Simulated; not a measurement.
# Cd: candidate structures, part 2 of 4

Aim: relax 2 candidate structures of Cd by the same steps and rank them by energy.

DFT PBE, scalar-relativistic, plane waves, PAW.

## Step 4: Full relaxation (candidate A)

File input.yaml:

```yaml
crystal:
  lattice:
    - [1.702726693, 0.9830697146, 2.3305609306]
    - [-1.702726693, 0.9830697146, 2.3305609306]
    - [0.0, -1.9661394291, 2.3305609306]
  atoms:
    - { symbol: Cd, position: [0.5, 0.5, 0.5] }
basis:
  ecutwfc: 420
kpoints:
  mp_grid: { grid: [21, 21, 21] }
hamiltonian:
  xc: pbe
scf:
  occupations: { method: gaussian, width: 0.1 }
output:
  forces: true
  stress: true
  eigenvalues: true
relax:
  adjacent_minimum: "off"
  f_tol: 0.01
  max_steps: 80
  cell: { stress_tol: 0.05 }
```

The program printed:

```text
Warning: RAYON_NUM_THREADS=1 ignored (pool sized by the plan → 1); use --threads N
Engine: dft, x86_64-unknown-linux-gnu
Pseudopotentials: kind: paw
Pseudopotential: Cd, paw, valence charge 20, recommended cutoff 420 eV (normal), Cd.paw
Functional definition: PBE
  parameter kappa = 0.804
  parameter beta = 0.06672455060314922
  exchange = pbe_x(kappa = kappa, mu = beta*pi^2/3)
  correlation = pbe_c(beta = beta)
Crystal: 1 atoms, lattice volume = 23.407 Å³
Basis set: ecut = 420 eV, 451 PW (Γ), exchange–correlation on 48×48×48 points (8 copies of the dense FFT grid, shifted against one another)
Bands: 14, of which v1, the nominal top of the filled ones, is band 10 counted from 1 (9 counted from 0)
Symmetry: 12 space group operations
Space group: R-3m (ITA 166), of the structure as read, at distance tolerance 2.9e-5 Å
k-points: 891 of 9261
Non-local potential: Cd, projectors of the file, l = 0: 3, l = 1: 2, l = 2: 2, l = 3: 1
PAW form: soft (Blöchl's): semilocal exchange-correlation on the pseudo side does not see the compensation charge
PAW one-centre angular grid: Cd, 590 points (default); XC on 64 Gauss nodes
Initial density: superposition of atomic densities (neutral atoms: chi_scale 0, normalization atom), corrected by the library's trained network
Initial wavefunctions: pseudopotential atomic-orbital guess
Functional: x = pbe(κ = 0.804, μ = 0.2195149727645171), c = pbe(β = 0.06672455060314922)
SCF iter   1: F=—  HF=-8254.441000 eV  |F-HF|=—  |Δ(HF+E_count)|=         —  Δρ=5.43e-4  dr2=5.35e-5  ethr=1.77e-3  ⟨swp⟩=5.3  Hψ=62993  notcnv=0
preconditioner: auto → none  [metal: Δε(μ)=0.004 eV  Ē_g=15.947 eV  σ=0.100 eV  W_gap=0.02  n_scr=6 (ndim 8)  ℏωp=26.6 eV  f_vac=0.000  D(μ)=0.41/eV (n_scr^D=0)  sad-step TF]
SCF iter   2: F=—  HF=-8254.441170 eV  |F-HF|=—  |Δ(HF+E_count)|=   1.70e-4  Δρ=3.72e-4  dr2=2.85e-5  ethr=2.68e-7  ⟨swp⟩=2.8  Hψ=28333  notcnv=0
SCF iter   3: F=—  HF=-8254.441189 eV  |F-HF|=—  |Δ(HF+E_count)|=   1.87e-5  Δρ=1.65e-4  dr2=5.43e-6  ethr=1.42e-7  ⟨swp⟩=2.0  Hψ=17730  notcnv=0
SCF iter   4: F=—  HF=-8254.441187 eV  |F-HF|=—  |Δ(HF+E_count)|=   1.58e-6  Δρ=2.99e-5  dr2=1.38e-7  ethr=2.71e-8  ⟨swp⟩=2.2  Hψ=18691  notcnv=0
iter 5 did not close the SCF: its close was put off for the readings that it lacked (scf_convergence_deferred on its scf_iter line)
SCF iter   5: F=-8254.441187 eV  HF=-8254.441187 eV  |F-HF|=1.33e-8  |Δ(HF+E_count)|=   3.31e-8  Δρ=8.62e-6  dr2=1.43e-8  ethr=6.92e-10  ⟨swp⟩=2.9  Hψ=20806  notcnv=0
SCF iter   6: F=-8254.441187 eV  HF=-8254.441187 eV  |F-HF|=3.64e-11  |Δ(HF+E_count)|=   4.45e-9  Δρ=8.50e-7  dr2=1.32e-10  ethr=7.13e-11  ⟨swp⟩=2.1  Hψ=37802  notcnv=0
SCF 1 converged in 6 iterations: F = -8254.441187 eV  dr2 = 1.32e-10
relax step   1: F+E_penalty+E_count = -8254.44118737 eV  Δ(F+E_penalty+E_count) = +0.000e0 eV  max|allowed force component| = 0.000e0 eV/Å  Δτ_max = 0.0000 Å  P = +0.024 GPa  Ω = 23.407 Å³  (6 SCF iters, dr2 threshold 1.00e-7 eV, accepted)
Crystal: 1 atoms, lattice volume = 23.361 Å³
Basis set: ecut = 420 eV, 463 PW (Γ), exchange–correlation on 48×48×48 points (8 copies of the dense FFT grid, shifted against one another)
Initial density: handed on by an earlier stage of this run
Initial wavefunctions: those handed on with the density
iter 1 solved again at ethr=1.33e-7 eV; its pass at ethr=3.10e-3 eV (dr2=2.66e-5 eV) is discarded
SCF iter   1: F=—  HF=-8254.446054 eV  |F-HF|=—  |Δ(HF+E_count)|=         —  Δρ=4.00e-4  dr2=2.17e-5  ethr=1.33e-7  ⟨swp⟩=2.6  Hψ=93614  notcnv=0
preconditioner: auto → none  [metal: Δε(μ)=0.018 eV  Ē_g=15.940 eV  σ=0.100 eV  W_gap=0.10  n_scr=8 (ndim 8)  ℏωp=26.6 eV  f_vac=0.000  D(μ)=0.37/eV (n_scr^D=0)]
SCF iter   2: F=—  HF=-8254.446061 eV  |F-HF|=—  |Δ(HF+E_count)|=   6.54e-6  Δρ=2.00e-4  dr2=5.09e-6  ethr=1.09e-7  ⟨swp⟩=1.0  Hψ=12474  notcnv=0
SCF iter   3: F=—  HF=-8254.446064 eV  |F-HF|=—  |Δ(HF+E_count)|=   3.16e-6  Δρ=5.81e-5  dr2=5.57e-7  ethr=2.54e-8  ⟨swp⟩=2.2  Hψ=17781  notcnv=0
SCF iter   4: F=-8254.446064 eV  HF=-8254.446064 eV  |F-HF|=2.09e-9  |Δ(HF+E_count)|=   1.69e-7  Δρ=9.37e-6  dr2=1.12e-8  ethr=5.00e-10  ⟨swp⟩=5.0  Hψ=58699  notcnv=0
SCF 2 converged in 4 iterations: F = -8254.446064 eV  dr2 = 1.12e-8
relax step   2: F+E_penalty+E_count = -8254.44606398 eV  Δ(F+E_penalty+E_count) = -4.877e-3 eV  max|allowed force component| = 0.000e0 eV/Å  Δτ_max = 0.0000 Å  P = -0.231 GPa  Ω = 23.361 Å³  energy of the carried Pulay correction = +1.878e-5 eV  (4 SCF iters, dr2 threshold 1.00e-7 eV, accepted)
Crystal: 1 atoms, lattice volume = 22.470 Å³
Basis set: ecut = 420 eV, 435 PW (Γ), exchange–correlation on 48×48×48 points (8 copies of the dense FFT grid, shifted against one another)
iter 1 solved again at ethr=3.03e-6 eV; its pass at ethr=3.10e-3 eV (dr2=6.06e-4 eV) is discarded
SCF iter   1: F=—  HF=-8254.447086 eV  |F-HF|=—  |Δ(HF+E_count)|=         —  Δρ=1.61e-3  dr2=6.14e-4  ethr=3.03e-6  ⟨swp⟩=2.2  Hψ=93307  notcnv=0
preconditioner: auto → none  [metal: Δε(μ)=0.003 eV  Ē_g=16.160 eV  σ=0.100 eV  W_gap=0.02  n_scr=8 (ndim 8)  ℏωp=27.1 eV  f_vac=0.000  D(μ)=0.37/eV (n_scr^D=0)]
SCF iter   2: F=—  HF=-8254.446982 eV  |F-HF|=—  |Δ(HF+E_count)|=   1.04e-4  Δρ=7.82e-4  dr2=6.42e-5  ethr=3.03e-6  ⟨swp⟩=2.0  Hψ=17281  notcnv=0
SCF iter   3: F=—  HF=-8254.446983 eV  |F-HF|=—  |Δ(HF+E_count)|=   1.70e-6  Δρ=3.06e-4  dr2=1.35e-5  ethr=3.21e-7  ⟨swp⟩=2.7  Hψ=23490  notcnv=0
SCF iter   4: F=—  HF=-8254.446988 eV  |F-HF|=—  |Δ(HF+E_count)|=   4.94e-6  Δρ=1.31e-4  dr2=2.48e-6  ethr=6.77e-8  ⟨swp⟩=1.0  Hψ=12474  notcnv=0
SCF iter   5: F=—  HF=-8254.446989 eV  |F-HF|=—  |Δ(HF+E_count)|=   9.84e-7  Δρ=2.84e-5  dr2=1.10e-7  ethr=1.24e-8  ⟨swp⟩=2.4  Hψ=15579  notcnv=0
SCF iter   6: F=-8254.446989 eV  HF=-8254.446989 eV  |F-HF|=4.47e-10  |Δ(HF+E_count)|=   4.87e-8  Δρ=3.21e-6  dr2=1.30e-9  ethr=5.00e-10  ⟨swp⟩=3.8  Hψ=35825  notcnv=0
SCF 3 converged in 6 iterations: F = -8254.446989 eV  dr2 = 1.30e-9
relax step   3: F+E_penalty+E_count = -8254.44698925 eV  Δ(F+E_penalty+E_count) = -9.253e-4 eV  max|allowed force component| = 0.000e0 eV/Å  Δτ_max = 0.0000 Å  P = +0.950 GPa  Ω = 22.470 Å³  energy of the carried Pulay correction = +3.688e-4 eV  (6 SCF iters, dr2 threshold 1.00e-7 eV, accepted)
Crystal: 1 atoms, lattice volume = 22.954 Å³
Basis set: ecut = 420 eV, 471 PW (Γ), exchange–correlation on 48×48×48 points (8 copies of the dense FFT grid, shifted against one another)
iter 1 solved again at ethr=8.82e-7 eV; its pass at ethr=3.10e-3 eV (dr2=1.76e-4 eV) is discarded
SCF iter   1: F=—  HF=-8254.449026 eV  |F-HF|=—  |Δ(HF+E_count)|=         —  Δρ=8.92e-4  dr2=2.10e-4  ethr=8.82e-7  ⟨swp⟩=2.0  Hψ=90369  notcnv=0
preconditioner: auto → none  [metal: Δε(μ)=0.008 eV  Ē_g=16.050 eV  σ=0.100 eV  W_gap=0.05  n_scr=8 (ndim 8)  ℏωp=26.8 eV  f_vac=0.000  D(μ)=0.31/eV (n_scr^D=0)]
SCF iter   2: F=—  HF=-8254.448975 eV  |F-HF|=—  |Δ(HF+E_count)|=   5.12e-5  Δρ=3.91e-4  dr2=1.68e-5  ethr=8.82e-7  ⟨swp⟩=2.0  Hψ=17782  notcnv=0
SCF iter   3: F=—  HF=-8254.448991 eV  |F-HF|=—  |Δ(HF+E_count)|=   1.62e-5  Δρ=1.31e-4  dr2=3.01e-6  ethr=8.40e-8  ⟨swp⟩=3.0  Hψ=25246  notcnv=0
SCF iter   4: F=—  HF=-8254.448991 eV  |F-HF|=—  |Δ(HF+E_count)|=   3.84e-7  Δρ=3.08e-5  dr2=1.39e-7  ethr=1.51e-8  ⟨swp⟩=1.9  Hψ=17552  notcnv=0
SCF iter   5: F=-8254.448991 eV  HF=-8254.448991 eV  |F-HF|=4.80e-10  |Δ(HF+E_count)|=   5.35e-8  Δρ=3.10e-6  dr2=1.35e-9  ethr=5.00e-10  ⟨swp⟩=4.7  Hψ=50416  notcnv=0
SCF 4 converged in 5 iterations: F = -8254.448991 eV  dr2 = 1.35e-9
relax step   4: F+E_penalty+E_count = -8254.44899119 eV  Δ(F+E_penalty+E_count) = -2.002e-3 eV  max|allowed force component| = 0.000e0 eV/Å  Δτ_max = 0.0000 Å  P = +0.072 GPa  Ω = 22.954 Å³  energy of the carried Pulay correction = +1.771e-4 eV  (5 SCF iters, dr2 threshold 1.00e-7 eV, accepted)
Crystal: 1 atoms, lattice volume = 23.052 Å³
Basis set: ecut = 420 eV, 465 PW (Γ), exchange–correlation on 48×48×48 points (8 copies of the dense FFT grid, shifted against one another)
iter 1 solved again at ethr=4.23e-8 eV; its pass at ethr=3.10e-3 eV (dr2=8.47e-6 eV) is discarded
SCF iter   1: F=—  HF=-8254.449084 eV  |F-HF|=—  |Δ(HF+E_count)|=         —  Δρ=2.01e-4  dr2=7.62e-6  ethr=4.23e-8  ⟨swp⟩=2.7  Hψ=93661  notcnv=0
preconditioner: auto → none  [metal: Δε(μ)=0.011 eV  Ē_g=16.014 eV  σ=0.100 eV  W_gap=0.06  n_scr=8 (ndim 8)  ℏωp=26.8 eV  f_vac=0.000  D(μ)=0.31/eV (n_scr^D=0)]
SCF iter   2: F=—  HF=-8254.449085 eV  |F-HF|=—  |Δ(HF+E_count)|=   1.05e-6  Δρ=1.08e-4  dr2=1.31e-6  ethr=3.81e-8  ⟨swp⟩=2.0  Hψ=16927  notcnv=0
SCF iter   3: F=—  HF=-8254.449086 eV  |F-HF|=—  |Δ(HF+E_count)|=   5.49e-7  Δρ=4.48e-5  dr2=2.78e-7  ethr=6.57e-9  ⟨swp⟩=2.7  Hψ=20099  notcnv=0
SCF iter   4: F=-8254.449086 eV  HF=-8254.449086 eV  |F-HF|=3.62e-10  |Δ(HF+E_count)|=   1.90e-7  Δρ=2.65e-6  dr2=7.94e-10  ethr=4.71e-10  ⟨swp⟩=5.0  Hψ=57450  notcnv=0
SCF 5 converged in 4 iterations: F = -8254.449086 eV  dr2 = 7.94e-10
relax step   5: F+E_penalty+E_count = -8254.44908609 eV  Δ(F+E_penalty+E_count) = -9.490e-5 eV  max|allowed force component| = 0.000e0 eV/Å  Δτ_max = 0.0000 Å  P = -0.009 GPa  Ω = 23.052 Å³  energy of the carried Pulay correction = +1.381e-4 eV  (4 SCF iters, dr2 threshold 9.42e-8 eV, accepted)
Crystal: 1 atoms, lattice volume = 23.023 Å³
iter 1 solved again at ethr=6.10e-8 eV; its pass at ethr=3.10e-3 eV (dr2=1.22e-5 eV) is discarded
SCF iter   1: F=—  HF=-8254.449139 eV  |F-HF|=—  |Δ(HF+E_count)|=         —  Δρ=6.47e-5  dr2=7.09e-7  ethr=6.10e-8  ⟨swp⟩=2.4  Hψ=82686  notcnv=0
preconditioner: auto → none  [metal: Δε(μ)=0.011 eV  Ē_g=16.019 eV  σ=0.100 eV  W_gap=0.06  n_scr=8 (ndim 8)  ℏωp=26.8 eV  f_vac=0.000  D(μ)=0.30/eV (n_scr^D=0)]
SCF iter   2: F=—  HF=-8254.449139 eV  |F-HF|=—  |Δ(HF+E_count)|=   3.23e-7  Δρ=3.50e-5  dr2=1.33e-7  ethr=3.55e-9  ⟨swp⟩=2.0  Hψ=17379  notcnv=0
SCF iter   3: F=-8254.449139 eV  HF=-8254.449139 eV  |F-HF|=1.00e-8  |Δ(HF+E_count)|=   6.57e-8  Δρ=1.39e-5  dr2=2.69e-8  ethr=2.11e-10  ⟨swp⟩=5.1  Hψ=56704  notcnv=0
SCF 6 converged in 3 iterations: F = -8254.449139 eV  dr2 = 2.69e-8
relax step   6: F+E_penalty+E_count = -8254.44913948 eV  Δ(F+E_penalty+E_count) = -5.339e-5 eV  max|allowed force component| = 0.000e0 eV/Å  Δτ_max = 0.0000 Å  P = +0.005 GPa  Ω = 23.023 Å³  energy of the carried Pulay correction = +1.497e-4 eV  (3 SCF iters, dr2 threshold 4.23e-8 eV, accepted)
Initial wavefunctions: pseudopotential atomic-orbital guess (no wavefunctions were taken with the density)
iter 1 solved again at ethr=2.64e-9 eV; its pass at ethr=3.10e-3 eV (dr2=5.29e-7 eV) is discarded
SCF iter   1: F=—  HF=-8254.448966 eV  |F-HF|=—  |Δ(HF+E_count)|=         —  Δρ=1.02e-4  dr2=4.05e-7  ethr=2.64e-9  ⟨swp⟩=3.2  Hψ=98785  notcnv=0
SCF iter   2: F=—  HF=-8254.448967 eV  |F-HF|=—  |Δ(HF+E_count)|=   6.68e-7  Δρ=4.76e-5  dr2=8.89e-8  ethr=2.02e-9  ⟨swp⟩=2.0  Hψ=20534  notcnv=0
SCF iter   3: F=—  HF=-8254.448967 eV  |F-HF|=—  |Δ(HF+E_count)|=   1.86e-7  Δρ=9.71e-6  dr2=1.37e-8  ethr=4.44e-10  ⟨swp⟩=2.0  Hψ=17872  notcnv=0
SCF iter   4: F=—  HF=-8254.448967 eV  |F-HF|=—  |Δ(HF+E_count)|=   2.69e-9  Δρ=2.35e-6  dr2=2.27e-10  ethr=6.84e-11  ⟨swp⟩=2.9  Hψ=25116  notcnv=0
SCF iter   5: F=-8254.448967 eV  HF=-8254.448967 eV  |F-HF|=7.28e-12  |Δ(HF+E_count)|=   1.05e-9  Δρ=1.37e-7  dr2=1.37e-12  ethr=1.00e-12  ⟨swp⟩=3.4  Hψ=52165  notcnv=0
SCF 7 converged in 5 iterations: F = -8254.448967 eV  dr2 = 1.37e-12
relax step   7: F+E_penalty+E_count = -8254.44896709 eV  Δ(F+E_penalty+E_count) = +1.724e-4 eV  max|allowed force component| = 0.000e0 eV/Å  Δτ_max = 0.0000 Å  P = +0.001 GPa  Ω = 23.023 Å³  stress off target by 1.63e-2 GPa  SCF on the basis re-selected at this cell (its energy is not comparable with the rows above)  (5 SCF iters)
basis re-selected at this cell: Δ(F+E_penalty+E_count) = +1.724e-4 eV, ΔP = -0.005 GPa vs the last step (what re-selecting the basis moved, of the pressure what is left beyond the Pulay correction that the steps carried, after the strain that the cell walked since its last selection, with what the two solves' SCF thresholds leave and, on support functions, any second-order correction that the steps lacked; it is no measure of the basis error at this ecutwfc). This SCF's stress stands 1.63e-2 GPa from its target on what of the cell is left free (relax.cell.stress_tol is 5.00e-2 GPa) and its largest allowed force component is 0.00e0 eV/Å (relax.f_tol is 1.00e-2 eV/Å): within both
SCF converged after 5 iterations
Free energy (F): -8254.448967 eV
Harris-Foulkes:  -8254.448967 eV  (|F-HF|=7.28e-12)
Internal energy: -8254.447449 eV  (E = F + TS)
E sigma→0 (E₀):  -8254.448208 eV
Entropy (-TS):   -0.001518 eV (-1.518 meV/atom)
Fermi energy:    13.425292 eV
--- Per-component energies (eV) ---
  E_band       = -414.892251
  E_kinetic    = 504.631726
  E_local      = -3034.234770  (includes V_loc(G=0)·N_el)
  E_nonlocal   = 32.089272
  E_hartree    = 1421.557540
  E_xc         = -176.967837
  E_vxc        = -221.944463  (∫ρ·V_xc dr)
  E_paw        = -4082.172640  (= ΣΔE_a)
  E_vpaw       = -538.549097  (= ΣTr[D̂ρ^β])
  E_aug_tail   = 0.000013  (compensation charges beyond the density's cutoff)
  E_ewald      = -2919.350754
  E_smearing   = -0.001518  (= −TS)
  E_closure    = 0.000000  (closes the sum)
  Σ components = -8254.448967   (vs F -8254.448967, Δ=0.00e0)
--- Forces (eV/Å), atoms counted from 1 ---
  atom   1  Cd     0.00000000     0.00000000    -0.00000000
  max |Σ_I F_I| component: 6.73e-29 eV/Å
--- Stress (GPa, compression-positive) ---
        0.009351      -0.000000       0.000000
       -0.000000       0.009351      -0.000000
        0.000000      -0.000000      -0.016307
  P = ⅓ Tr σ = 0.0008 GPa (0.008 kbar)
--- Band table (eV; the first three rows and the last of 891) ---
  k-point 0: bands = ["-89.4366", "-50.4746", "-50.4746", "-50.4662", "4.2944", "4.2944", "4.6330", "4.8995", "4.8995", "5.0906", "25.9020", "26.5109", "26.5109", "30.1814"]
  k-point 1: bands = ["-89.4366", "-50.4750", "-50.4746", "-50.4664", "4.2976", "4.2983", "4.6376", "4.8979", "4.8980", "5.1434", "25.5337", "26.1633", "26.4789", "30.2689"]
  k-point 2: bands = ["-89.4365", "-50.4764", "-50.4747", "-50.4671", "4.2992", "4.3086", "4.6538", "4.8946", "4.8947", "5.3066", "24.1511", "26.0913", "26.3904", "30.2518"]
  k-point 890: bands = ["-89.4331", "-50.5057", "-50.4838", "-50.4836", "4.0391", "4.4140", "4.4299", "5.2643", "5.2795", "12.0265", "13.5665", "23.2987", "23.6680", "24.7604"]
--- Relaxed structure (6 steps of the walk, 6 accepted, 1 SCFs on fresh bases) ---
  F+E_penalty+E_count = -8254.44896709 eV   max|allowed force component| = 0.000e0 eV/Å   (the final SCF, on the basis selected at the relaxed cell)
  cell:  # Å, volume = 23.0231 Å³
    - [1.6590584054696436, 0.9578578170164779, 2.414624935912462]
    - [-1.6590584054696436, 0.9578578170164779, 2.414624935912462]
    - [-8.338208768486215e-34, -1.915715633981152, 2.4146249359330128]
  atoms:
    - { symbol: Cd, position: [0.5000000000000001, 0.5000000000000001, 0.5] }
```

It took 52 s on 1 thread of an x86-64 CPU, shared host; peak memory 0.58 GiB.

The steps of the relaxation:

| step | E - E(step 1) (eV/cell) | largest force component (eV/Å) | pressure (GPa) | volume (Å³) |
| --- | --- | --- | --- | --- |
| 1 | 0.0000 | 0.0000 | 0.02 | 23.41 |
| 2 | -0.0049 | 0.0000 | -0.23 | 23.36 |
| 3 | -0.0058 | 0.0000 | 0.95 | 22.47 |
| 4 | -0.0078 | 0.0000 | 0.07 | 22.95 |
| 5 | -0.0079 | 0.0000 | -0.01 | 23.05 |
| 6 | -0.0080 | 0.0000 | 0.01 | 23.02 |
| 7 | -0.0078 | 0.0000 | 0.00 | 23.02 |

Step 1 is the start. Step 7 repeats the geometry before it on a plane-wave basis chosen anew for that cell, so its energy need not be comparable with the rows above.

Lengths and angles in the start's conventional setting:

|  | before | after | change |
| --- | --- | --- | --- |
| a (Å) | 3.405 | 3.318 | -2.6 % |
| b (Å) | 3.405 | 3.318 | -2.6 % |
| c (Å) | 6.992 | 7.244 | +3.6 % |
| volume (Å³/atom) | 23.41 | 23.02 | -1.6 % |
| shortest distance (Å) | 3.049 | 3.082 | +1.1 % |
| space group (0.01 Å) | R-3m | R-3m | same |

The run keeps the 12 symmetry operations of the start, so it could not have lowered the symmetry.

## Step 5: Candidate B: beta-tin type (I4_1/amd, No. 141)

The structure is tetragonal, space group I4_1/amd (No. 141). Conventional cell: a = 5.458 Å, b = 5.458 Å, c = 2.978 Å, α = 90.00°, β = 90.00°, γ = 90.00°. Cd (site symmetry -4m2) is surrounded by 6 Cd at 2.83 to 2.98 Å.

```
CELL_PARAMETERS angstrom
-2.72918 2.72918 1.48882
2.72918 -2.72918 1.48882
2.72918 2.72918 -1.48882
ATOMIC_POSITIONS crystal
Cd 0.00000 0.00000 0.00000
Cd 0.75000 0.25000 0.50000
```

## Step 6: Quick check of gap, pressure and forces (candidate B)

File input.yaml:

```yaml
crystal:
  lattice:
    - [-2.7291817545, 2.7291817545, 1.4888190263]
    - [2.7291817545, -2.7291817545, 1.4888190263]
    - [2.7291817545, 2.7291817545, -1.4888190263]
  atoms:
    - { symbol: Cd, position: [0.0, 0.0, 0.0] }
    - { symbol: Cd, position: [0.75, 0.25, 0.5] }
basis:
  ecutwfc: 420
kpoints:
  mp_grid: { grid: [8, 8, 8] }
hamiltonian:
  xc: pbe
scf:
  occupations: { method: gaussian, width: 0.1 }
  lower_state_search: "off"
output:
  forces: true
  stress: true
  eigenvalues: true
```

The program printed, shortened:

```text
[...]
SCF converged after 6 iterations
Free energy (F): -16508.527128 eV
[...]
E sigma→0 (E₀):  -16508.523711 eV
Entropy (-TS):   -0.006834 eV (-3.417 meV/atom)
Fermi energy:    14.000590 eV
[...]
--- Forces (eV/Å), atoms counted from 1 ---
  atom   1  Cd    -0.00000000     0.00000000     0.00000000
  atom   2  Cd     0.00000000     0.00000000     0.00000000
[...]
--- Stress (GPa, compression-positive) ---
        9.468893       0.000000       0.000000
        0.000000       9.468893       0.000000
        0.000000      -0.000000       4.887102
  P = ⅓ Tr σ = 7.9416 GPa (79.416 kbar)
--- Band table (eV; the first three rows and the last of 59) ---
  k-point 0: bands = ["-88.9113", "-88.9020", "-49.9923", "-49.9923", "-49.9333", "-49.9333", "-49.9310", "-49.9294", "4.1690", "4.2793", "4.5873", "4.5874", "5.4482", "5.4580", "5.4580", "5.4892", "5.4892", "5.8650", "6.2204", "15.6821", "15.6821", "17.8062", "20.5990", "25.8852"]
[...]
```

Wall time 1.4 s (1 thread of an x86-64 CPU, shared host); peak memory 0.36 GiB.

The probe gives pressure 7.9 GPa, largest force 0.00 eV/Å, gap on this mesh none (metal). With stress or forces this large, a rough relaxation on a coarse mesh goes ahead of the careful one.

(Continued in part 3 of 4.)
